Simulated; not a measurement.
# NaCO3: the cost of one run

Program: an electronic-structure code. Level of theory: DFT PBE, scalar-relativistic, plane waves, PAW. These are calculated values, not measurements.

2 further runs of the same task are left out: 2 set aside as unsound or not needed. Runs told in other sessions of the task aren't counted.

## (1) The system as given

It takes space group Cmmm (No. 65, orthorhombic). Conventional cell: a = 5.404 Å, b = 5.469 Å, c = 3.850 Å, α = 90.00°, β = 90.00°, γ = 90.00°. Na (site symmetry mmm) is surrounded by 12 O at 2.70 to 2.73 Å. Around C (site symmetry mmm) lie 6 O at 1.92 Å. Around O (site symmetry mmm) lie 2 C at 1.92 Å and 4 Na at 2.70 to 2.73 Å and 8 O at 2.72 Å. 

As a file:

```
Na C O
1.0
     2.70189   -2.73450    0.00000
     2.70189    2.73450    0.00000
     0.00000    0.00000    3.84950
Na C O
1 1 3
Cartesian
  2.7019 0.0000 0.0000
  0.0000 0.0000 1.9248
  0.0000 0.0000 0.0000
  1.3509 1.3673 1.9248
  1.3509 -1.3673 1.9248
```

This is candidate A: CaTiO3 type (Cmmm, No. 65).

(A quick probe on a coarse mesh, which set the mesh and smearing, is not shown.)

## (3) Rough relaxation on the coarse mesh (candidate A)

Contents of input.yaml:

```yaml
crystal:
  lattice:
    - [2.701889484, -2.7345037667, 0.0]
    - [2.701889484, 2.7345037667, 0.0]
    - [0.0, 0.0, 3.8495045571]
  atoms:
    - { symbol: Na, position: [0.5, 0.5, 0.0] }
    - { symbol: C, position: [0.0, 0.0, 0.5] }
    - { symbol: O, position: [0.0, 0.0, 0.0], spin: 0.6 }
    - { symbol: O, position: [0.0, 0.5, 0.5], spin: 0.6 }
    - { symbol: O, position: [0.5, 0.0, 0.5], spin: 0.6 }
basis:
  ecutwfc: 420
kpoints:
  mp_grid: { grid: [4, 4, 4] }
hamiltonian:
  xc: pbe
scf:
  occupations: { method: gaussian, width: 0.1 }
  lower_state_search: "off"
output:
  forces: true
  stress: true
  eigenvalues: true
  populations: true
magnetization:
  spin_polarized: true
relax:
  adjacent_minimum: "off"
  f_tol: 0.04
  max_steps: 70
  cell: { stress_tol: 0.4 }
```

Command:

```sh
> dft run input.yaml --threads 1 --pin off --max-ram 2560MiB --backend cpu --events-out ev --progress --plain --runs-dir out
```

What time and memory should one allow on 1 thread of Arm Neoverse V1, shared host?

About 50 s, with a peak of 0.36 GiB.
